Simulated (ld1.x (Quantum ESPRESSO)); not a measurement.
# Pseudopotential generation for carbon: TM, PBEsol

Task: generate the file, and judge it by its errors in other configurations, its logarithmic derivatives, its ghosts and its cutoff.

Program: ld1.x (Quantum ESPRESSO) 7.5. Reference atom: PBEsol, scalar-relativistic, spherical and spin-unpolarised. All values are calculated.

## Step 1: The atom and the settings

Typed settings, in words:

- element: carbon (C, Z = 6)
- type: norm-conserving Troullier–Martins (Kleinman–Bylander form)
- frozen core: [He]
- valence charge: 4
- reference configuration: 2s2 2p2
- partial waves: 2p (bound): rc 2.35 bohr; 3d channel at -0.1 Ry: rc 2.35 bohr; 2s (bound): rc 0.68 bohr
- local potential: the s channel
- core correction: not asked for

The nodes and maxima of the atom's own shells, from an earlier all-electron run, set the scale for the radii.

All-electron outer shells of the reference configuration (PBEsol, scalar-relativistic, ld1.x):

| shell | level (eV) | outermost node (bohr) | outermost maximum (bohr) |
| --- | --- | --- | --- |
| 1s | -272.04 | – | 0.18 |
| 2s | -13.65 | 0.38 | 1.22 |
| 2p | -5.23 | – | 1.20 |

## Step 2: Generating the potential

File C.in:

```
 &input
   title='C', zed=6., rel=1, dft='PBESOL', iswitch=3,
   config='[He] 2s2 2p2 3d-2',
   nld=3, rlderiv=2.55, eminld=-3.0, emaxld=5.0, deld=0.02
 /
 &inputp
   pseudotype=2, tm=.true., lloc=0,
   nlcc=.false.,
   file_pseudopw='C.UPF', file_wfcaegen='ae.wfc', file_wfcncgen='nc.wfc', file_beta='beta', file_chi='chi'
 /
3
2P  2  1   2.00   0.00  2.35  2.35  0.0
3D  3  2  -2.00  -0.10  2.35  2.35  0.0
2S  1  0   2.00   0.00  0.68  0.68  0.0
 &test
   configts(1)='2s2 2p2'
 /
```

Command:

```
$ ld1.x < C.in > C.out
```

Output in C.out (without the banner and most projector matrices):

```text
     Program LD1 v.7.5
     --------------------------- All-electron run ----------------------------

     C
     scalar relativistic calculation

     atomic number is  6.00
     dft =PBESOL   lsd =0 sic =0 latt =0  beta=0.20 tr2=1.0E-14
     Exchange-correlation= PBESOL
                           (   1   4  10   8   0   0   0)
     mesh =1073 r(mesh) = 100.30751 a.u. xmin = -7.00 dx = 0.01250
     1 Ry =  13.60569312 eV, c = 137.03599908

     n l     nl                  e(Ry)          e(Ha)          e(eV)
     1 0     1S 1( 2.00)       -19.9949        -9.9975      -272.0447
     2 0     2S 1( 2.00)        -1.0031        -0.5016       -13.6482
     2 1     2P 1( 2.00)        -0.3847        -0.1923        -5.2335

     final scf error:  2.0E-15 reached in  33 iterations

     Etot =     -75.186894 Ry,     -37.593447 Ha,   -1022.969813 eV

     Ekin =      74.940606 Ry,      37.470303 Ha,    1019.618881 eV
     Encl =    -175.649089 Ry,     -87.824544 Ha,   -2389.827600 eV
     Eh   =      35.311091 Ry,      17.655545 Ha,     480.431861 eV
     Exc  =      -9.789502 Ry,      -4.894751 Ha,    -133.192956 eV

     normalization and overlap integrals

     s(1S/1S) =  1.000000  <r> =   0.2713  <r2> =    0.0998  r(max) =   0.1752
     s(2S/2S) =  1.000000  <r> =   1.5764  <r2> =    3.0088  r(max) =   1.2162
     s(2P/2P) =  1.000000  <r> =   1.7996  <r2> =    4.2490  r(max) =   1.2011

     ------------------------ End of All-electron run ------------------------

     --------------------- Generating NC pseudopotential ---------------------

      Generating local pot.: lloc=0, matching radius rcloc =   0.6800

      Wfc   2P  rcut= 2.359  Using Troullier-Martins method

      Wfc   3D  rcut= 2.359  Using Troullier-Martins method

     ------------------- End of pseudopotential generation -------------------

     [... the all-electron block is printed once more ...]


     Computing logarithmic derivative in   2.55873
     Computing logarithmic derivative in   2.55873
     Computing the partial wave expansion
       no projector for channel:   0
     R is outside the sphere for l=    1 j= 0.00
     R is outside the sphere for l=    2 j= 0.00

     ---------------------- Testing the pseudopotential ----------------------

     C
     scalar relativistic calculation

     atomic number is  6.00   valence charge is  4.00
     dft =PBESOL   lsd =0 sic =0 latt =0  beta=0.20 tr2=1.0E-14
     mesh =1073 r(mesh) = 100.30751 xmin = -7.00 dx = 0.01250

     n l     nl             e AE (Ry)        e PS (Ry)    De AE-PS (Ry)
     1 0     2S   1( 2.00)       -1.00312       -1.00310       -0.00003
     2 1     2P   1( 2.00)       -0.38465       -0.38466        0.00000

     eps = 7.4E-15  iter = 28

     Etot =     -75.186894 Ry,     -37.593447 Ha,   -1022.969813 eV
     Etotps =   -10.598717 Ry,      -5.299359 Ha,    -144.202893 eV

     Ekin =       6.362902 Ry,       3.181451 Ha,      86.571692 eV
     Encl =     -20.989406 Ry,     -10.494703 Ha,    -285.575423 eV
     Ehrt =       8.645806 Ry,       4.322903 Ha,     117.632185 eV
     Ecxc =      -2.752701 Ry,      -1.376350 Ha,     -37.452399 eV
     Epseu=      -1.865318 Ry,      -0.932659 Ha,     -25.378948 eV

     ---------------------- End of pseudopotential test ----------------------
```

Wall time 0.79 s (1 thread, shared host). (Generation and the later configuration tests together.)

All-electron and pseudo partial waves u(r) = r·R(r), from the program's wave files:

| r (bohr) | 2s AE | 2s PS |
| --- | --- | --- |
| 0.118 | -0.3448 | 0.1849 |
| 0.235 | -0.2660 | 0.2546 |
| 0.353 | -0.0497 | 0.2417 |
| 0.470 | 0.1833 | 0.2667 |
| 0.588 | 0.3902 | 0.3936 |
| 0.705 | 0.5534 | 0.5534 |
| 0.822 | 0.6730 | 0.6730 |
| 0.940 | 0.7531 | 0.7531 |
| 1.058 | 0.7989 | 0.7989 |
| 1.175 | 0.8172 | 0.8172 |
| 1.292 | 0.8147 | 0.8147 |
| 1.410 | 0.7965 | 0.7965 |
| 1.528 | 0.7672 | 0.7672 |
| 1.645 | 0.7307 | 0.7307 |
| 1.763 | 0.6891 | 0.6891 |
| 1.880 | 0.6453 | 0.6453 |
| 1.998 | 0.6001 | 0.6001 |
| 2.115 | 0.5556 | 0.5556 |
| 2.232 | 0.5121 | 0.5121 |
| 2.350 | 0.4698 | 0.4698 |
| 2.468 | 0.4297 | 0.4297 |
| 2.585 | 0.3922 | 0.3922 |
| 2.702 | 0.3570 | 0.3570 |
| 2.820 | 0.3241 | 0.3241 |
| 2.938 | 0.2937 | 0.2937 |
| 3.055 | 0.2659 | 0.2659 |

## Step 3: Testing the new file in other configurations

File C.test.in:

```
 &input
   title='C', zed=6., rel=1, dft='PBESOL', iswitch=2,
   config='[He] 2s2 2p2 3d-2'
 /
 &test
   file_pseudo='C.UPF', nconf=8,
   configts(1)='2s2 2p2',
   configts(2)='2s2 2p1',
   configts(3)='2s2 2p0',
   configts(4)='2s1 2p0',
   configts(5)='2s1 2p2',
   configts(6)='2s0 2p4',
   configts(7)='2s2 2p1.5',
   configts(8)='2s1 2p3'
 /
```

Command:

```
$ ld1.x < C.test.in > C.test.out
```

C.test.out, the pseudopotential blocks, each with the warnings that came before it:

```text
     ---------------------- Testing the pseudopotential ----------------------

     C
     scalar relativistic calculation

     atomic number is  6.00   valence charge is  4.00
     dft =PBESOL   lsd =0 sic =0 latt =0  beta=0.20 tr2=1.0E-14
     mesh =1073 r(mesh) = 100.30751 xmin = -7.00 dx = 0.01250

     n l     nl             e AE (Ry)        e PS (Ry)    De AE-PS (Ry)
     1 0     2S   1( 2.00)       -1.00312       -1.00310       -0.00003
     2 1     2P   1( 2.00)       -0.38465       -0.38466        0.00000

     eps = 8.5E-15  iter = 29

     Etot =     -75.186895 Ry,     -37.593447 Ha,   -1022.969814 eV
     Etotps =   -10.598717 Ry,      -5.299359 Ha,    -144.202891 eV

     Ekin =       6.362902 Ry,       3.181451 Ha,      86.571693 eV
     Encl =     -20.989406 Ry,     -10.494703 Ha,    -285.575422 eV
     Ehrt =       8.645806 Ry,       4.322903 Ha,     117.632185 eV
     Ecxc =      -2.752701 Ry,      -1.376350 Ha,     -37.452398 eV
     Epseu=      -1.865318 Ry,      -0.932659 Ha,     -25.378948 eV

     ---------------------- End of pseudopotential test ----------------------

     ---------------------- Testing the pseudopotential ----------------------

     C
     [...]
     n l     nl             e AE (Ry)        e PS (Ry)    De AE-PS (Ry)
     1 0     2S   1( 2.00)       -1.88303       -1.87967       -0.00336
     2 1     2P   1( 1.00)       -1.24262       -1.22998       -0.01264  !

     eps = 6.8E-15  iter = 23

     Etot =     -74.393944 Ry,     -37.196972 Ha,   -1012.181172 eV
     Etotps =    -9.809944 Ry,      -4.904972 Ha,    -133.471089 eV
     dEtot_ae =       0.792950 Ry
     dEtot_ps =       0.788773 Ry,   Delta E=       0.004178 Ry

     [...]
     ---------------------- End of pseudopotential test ----------------------

     ---------------------- Testing the pseudopotential ----------------------

     C
     [...]
     n l     nl             e AE (Ry)        e PS (Ry)    De AE-PS (Ry)
     1 0     2S   1( 2.00)       -2.95303       -2.92322       -0.02981  !
     2 1     2P   1( 0.00)       -2.32081       -2.25431       -0.06650  !

     eps = 7.6E-15  iter = 14

     Etot =     -72.628609 Ry,     -36.314305 Ha,    -988.162571 eV
     Etotps =    -8.079309 Ry,      -4.039654 Ha,    -109.924597 eV
     dEtot_ae =       2.558285 Ry
     dEtot_ps =       2.519408 Ry,   Delta E=       0.038877 Ry

     [...]
     ---------------------- End of pseudopotential test ----------------------

     Warning: n=2, l=1 expected 0 nodes, found 1
     ---------------------- Testing the pseudopotential ----------------------

     C
     [...]
     n l     nl             e AE (Ry)        e PS (Ry)    De AE-PS (Ry)
     1 0     2S   1( 1.00)       -4.10371       -4.06143       -0.04229  !
     2 1     2P   1( 0.00)       -3.51170       -3.38528       -0.12641  !

     eps = 8.1E-15  iter = 16

     Etot =     -69.103328 Ry,     -34.551664 Ha,    -940.198681 eV
     Etotps =    -4.589872 Ry,      -2.294936 Ha,     -62.448396 eV
     dEtot_ae =       6.083566 Ry
     dEtot_ps =       6.008845 Ry,   Delta E=       0.074722 Ry

     [...]
     ---------------------- End of pseudopotential test ----------------------

     ---------------------- Testing the pseudopotential ----------------------

     C
     [...]
     n l     nl             e AE (Ry)        e PS (Ry)    De AE-PS (Ry)
     1 0     2S   1( 1.00)       -1.89098       -1.89863        0.00765  !
     2 1     2P   1( 2.00)       -1.25063       -1.25317        0.00254

     eps = 6.3E-15  iter = 17

     Etot =     -73.753535 Ry,     -36.876768 Ha,   -1003.467967 eV
     Etotps =    -9.162116 Ry,      -4.581058 Ha,    -124.656941 eV
     dEtot_ae =       1.433359 Ry
     dEtot_ps =       1.436601 Ry,   Delta E=      -0.003242 Ry

     [...]
     ---------------------- End of pseudopotential test ----------------------

     ---------------------- Testing the pseudopotential ----------------------

     C
     [...]
     n l     nl             e AE (Ry)        e PS (Ry)    De AE-PS (Ry)
     1 0     2S   1( 0.00)       -1.06630       -1.06126       -0.00504  !
     2 1     2P   1( 4.00)       -0.44496       -0.45043        0.00546  !

     eps = 7.1E-15  iter =  9

     Etot =     -73.946776 Ry,     -36.973388 Ha,   -1006.097138 eV
     Etotps =    -9.366186 Ry,      -4.683093 Ha,    -127.433456 eV
     dEtot_ae =       1.240119 Ry
     dEtot_ps =       1.232531 Ry,   Delta E=       0.007588 Ry

     [...]
     ---------------------- End of pseudopotential test ----------------------

     ---------------------- Testing the pseudopotential ----------------------

     C
     [...]
     n l     nl             e AE (Ry)        e PS (Ry)    De AE-PS (Ry)
     1 0     2S   1( 2.00)       -1.41543       -1.41534       -0.00010
     2 1     2P   1( 1.50)       -0.78268       -0.77953       -0.00315

     eps = 3.2E-15  iter = 30

     Etot =     -74.897854 Ry,     -37.448927 Ha,   -1019.037222 eV
     Etotps =   -10.310263 Ry,      -5.155132 Ha,    -140.278276 eV
     dEtot_ae =       0.289040 Ry
     dEtot_ps =       0.288454 Ry,   Delta E=       0.000586 Ry

     [...]
     ---------------------- End of pseudopotential test ----------------------

     ---------------------- Testing the pseudopotential ----------------------

     C
     [...]
     n l     nl             e AE (Ry)        e PS (Ry)    De AE-PS (Ry)
     1 0     2S   1( 1.00)       -1.03670       -1.03767        0.00096
     2 1     2P   1( 3.00)       -0.41657       -0.41994        0.00337

     eps = 4.8E-15  iter = 24

     Etot =     -74.567546 Ry,     -37.283773 Ha,   -1014.543147 eV
     Etotps =    -9.980364 Ry,      -4.990182 Ha,    -135.789768 eV
     dEtot_ae =       0.619349 Ry
     dEtot_ps =       0.618353 Ry,   Delta E=       0.000995 Ry

     [...]
     ---------------------- End of pseudopotential test ----------------------
```

The tests as a table, with energies relative to 2s2 2p2. A star marks tests that logged a warning.

```tsv
valence configuration	charge	ΔE all-electron (eV)	error AE − PS (meV)
2s2 2p1	+1	10.789	+57
2s2 2p0	+2	34.807	+529
2s1 2p0 *	+3	82.771	+1017
2s1 2p2	+1	19.502	-44
2s0 2p4	0	16.873	+103
2s2 2p1.5	+0.5	3.933	+8.0
2s1 2p3	0	8.427	+14
```

## Step 4: Logarithmic derivatives

Taken from the files of the generation run. The phase is arctan(r·u′/u) with u = r·R, unwrapped, with energies in Ry. A pole is an energy at which the radial function vanishes at the test radius. The pseudo phase is shifted by a multiple of π to meet the all-electron one at the reference energy. Levels narrower than the energy grid can be missing from the poles. The last column is the largest difference on the grid between −1 and +1 Ry.

```tsv
channel	radius (bohr)	reference (Ry)	poles AE	poles PS	window around the reference with phases within 0.05 rad (Ry)	largest difference near zero (rad)
s	2.56	-1.00	-0.62	-0.62, 4.73	below 1.5	0.007
p	2.56	-0.38	0.05, 4.85	0.06	below 1.3	0.016
d	2.56	-0.10	3.25	3.29	the whole range	0.001
```

Phases (rad) along the scan:

| E (Ry) | p AE | p PS | s AE | s PS |
| --- | --- | --- | --- | --- |
| -3.00 | 1.333 | 1.333 | 1.307 | 1.307 |
| -2.52 | 1.306 | 1.307 | 1.265 | 1.265 |
| -2.04 | 1.268 | 1.269 | 1.188 | 1.188 |
| -1.56 | 1.203 | 1.204 | 0.960 | 0.960 |
| -1.08 | 1.054 | 1.056 | -0.832 | -0.832 |
| -0.60 | 0.227 | 0.230 | -1.584 | -1.584 |
| -0.12 | -1.440 | -1.438 | -1.740 | -1.741 |
| 0.36 | -1.707 | -1.701 | -1.849 | -1.851 |
| 0.84 | -1.858 | -1.843 | -1.985 | -1.992 |
| 1.32 | -2.058 | -2.012 | -2.244 | -2.270 |
| 1.80 | -2.535 | -2.355 | -2.916 | -3.016 |
| 2.28 | -3.647 | -3.233 | -3.890 | -3.977 |
| 2.76 | -4.263 | -4.066 | -4.312 | -4.357 |
| 3.24 | -4.479 | -4.375 | -4.484 | -4.515 |
| 3.72 | -4.584 | -4.513 | -4.577 | -4.603 |
| 4.20 | -4.650 | -4.591 | -4.636 | -4.662 |
| 4.68 | -4.698 | -4.643 | -4.679 | -4.708 |

## Step 5: Plane-wave convergence, by spherical Bessel functions

This step uses the generator's waves and projectors in a separate script. Basis: spherical Bessel functions vanishing at 20 bohr, q² up to the cutoff; potential fixed at the reference.

All-electron valence levels (Ry): 2p -0.3846, 2s -1.0031. The lowest levels of each channel (Ry) by cutoff; the last column sums, over occupied levels, occupation times the distance from the level at 400 Ry. A positive value at high cutoff is not a bound level.

| cutoff (Ry) | p #1 | d #1 | s #1 | f #1 | Σ f·Δε (mRy) |
| --- | --- | --- | --- | --- | --- |
| 8 | -0.2089 | 0.0731 | -0.7000 | 0.1172 | 956.5 |
| 18 | -0.3727 | 0.0731 | -0.8167 | 0.1172 | 395.6 |
| 35 | -0.3845 | 0.0731 | -0.8676 | 0.1172 | 270.2 |
| 55 | -0.3846 | 0.0731 | -0.8712 | 0.1172 | 262.6 |
| 90 | -0.3847 | 0.0731 | -0.9161 | 0.1172 | 172.8 |
| 140 | -0.3847 | 0.0731 | -0.9857 | 0.1172 | 33.6 |
| 180 | -0.3847 | 0.0731 | -1.0006 | 0.1172 | 3.8 |
| 230 | -0.3847 | 0.0731 | -1.0019 | 0.1172 | 1.3 |
| 300 | -0.3847 | 0.0731 | -1.0024 | 0.1172 | 0.3 |
| 400 | -0.3847 | 0.0731 | -1.0025 | 0.1172 | 0.0 |

The sum stays within 10 mRy from 180 Ry and within 1 mRy from 300 Ry. The sum leaves out empty levels, which can need more. Ghost test: no level below the all-electron spectrum of its channel (p, d, s, f tested).

## Step 6: Outcome

| quantity | value |
| --- | --- |
| cutoffs for 10 and 1 mRy, occupied levels | 180 Ry and 300 Ry |
| bound ghosts | none found |
| largest test error (AE − PS) | +1017 meV, for 2s1 2p0 (this test logged a warning) |
| largest phase difference near zero energy, channels read | 0.016 rad |

**Reading.** The worst unpolarised test, 2s1 2p0, is off by 1017 meV on 82.8 eV; by total energies transferability rates as poor. That test lies far up in energy; among those under 40 eV, nearer to bonding, the largest error is 529 meV. It counts as very hard, with 180 Ry needed at the looser tolerance. The slowest occupied level is 2s: taken alone it needs 200 Ry to come within 1 mRy, against 25 Ry for 2p. No bound ghost shows below the valence levels. Near zero energy the phases of the channels with partial waves agree within 0.016 rad. These are tests on the free atom; a crystal test is still owed.
